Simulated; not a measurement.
# SnGeTe2: the cost of one run

Program: an electronic-structure code. Level of theory: plane waves, PAW. These are calculated values, not measurements.

2 further runs of the same task are left out: 2 that didn't finish. Runs told in other sessions of the task aren't counted.

## Step 1: Starting point

The structure is trigonal, space group R-3m (No. 166). Conventional cell: a = 4.362 Å, b = 4.362 Å, c = 21.444 Å, α = 90.00°, β = 90.00°, γ = 120.00°. Ge (site symmetry -3m) has 6 Te at 3.02 Å in its first shell of neighbours. Sn (site symmetry -3m) is surrounded by 6 Te at 3.16 Å. Te (site symmetry 3m) has 3 Ge at 3.02 Å and 3 Sn at 3.16 Å in its first shell of neighbours.

Coordinates:

```cif
data_structure
_symmetry_space_group_name_H-M 'P 1'
_symmetry_Int_Tables_number 1
_cell_length_a 7.5786
_cell_length_b 7.5786
_cell_length_c 7.5786
_cell_angle_alpha 33.450
_cell_angle_beta 33.450
_cell_angle_gamma 33.450
_cell_volume 117.78
loop_
_atom_site_label
_atom_site_type_symbol
_atom_site_fract_x
_atom_site_fract_y
_atom_site_fract_z
_atom_site_occupancy
Ge1 Ge 0.00000 0.00000 0.00000 1
Sn1 Sn 0.50000 0.50000 0.50000 1
Te1 Te 0.25579 0.25579 0.25579 1
Te2 Te 0.74421 0.74421 0.74421 1
```

The cell was relaxed beforehand with r2SCAN; those runs aren't shown. No run includes spin-orbit coupling, which matters for Sn, Te.

## Step 2: PBE, anion s p, 4×4×4

Contents of input.yaml:

```yaml
crystal:
  lattice:
    - [2.1809661068, 1.2591813688, 7.1479258323]
    - [-2.1809661068, 1.2591813688, 7.1479258323]
    - [0.0, -2.5183627377, 7.1479258323]
  atoms:
    - { symbol: Ge, position: [1.0, 0.0, 0.0] }
    - { symbol: Sn, position: [0.5, 0.5, 0.5] }
    - { symbol: Te, position: [0.2557924929, 0.2557924929, 0.2557924929] }
    - { symbol: Te, position: [0.7442075071, 0.7442075071, 0.7442075071] }
kpoints:
  mp_grid: { grid: [6, 6, 6] }
  band_path:
    path:
      - [[0.0, 0.0, 0.0], [0.5, 0.5, 0.5], [0.8126450124288, 0.1873549875712, 0.5]]
      - [[0.5, -0.1873549875712, 0.1873549875712], [0.5, 1.219277430602e-16, 5.967014123193e-17], [0.0, 0.0, 0.0], [0.3436774937856, -0.3436774937856, -1.097661156848e-18]]
      - [[0.6563225062144, 6.711236248165e-17, 0.3436774937856], [0.5, -1.319232242978e-16, 0.5], [0.0, 0.0, 0.0]]
    npoints: 10
hamiltonian:
  xc: pbe
scf:
  occupations: { method: fixed }
  n_extra_bands: 6
output:
  forces: false
  stress: false
  eigenvalues: true
  wannier:
    kmesh: [4, 4, 4]
    projections: [{ species: Te, l: s, shell: 5 }, { species: Te, l: p, shell: 5 }]
    minimise: true
    write_hr: true
    conv_tol: 1.0e-08
    max_iter: 3000
```

Command:

```console
$ dft run input.yaml --threads 4 --pin off --max-ram 3686MiB --backend cpu --events-out ev --progress --plain --runs-dir out
```

Q: Estimate wall time and peak memory on 4 threads of Arm Neoverse N1, shared host.

About 8.8 s, with a peak of 0.48 GiB.
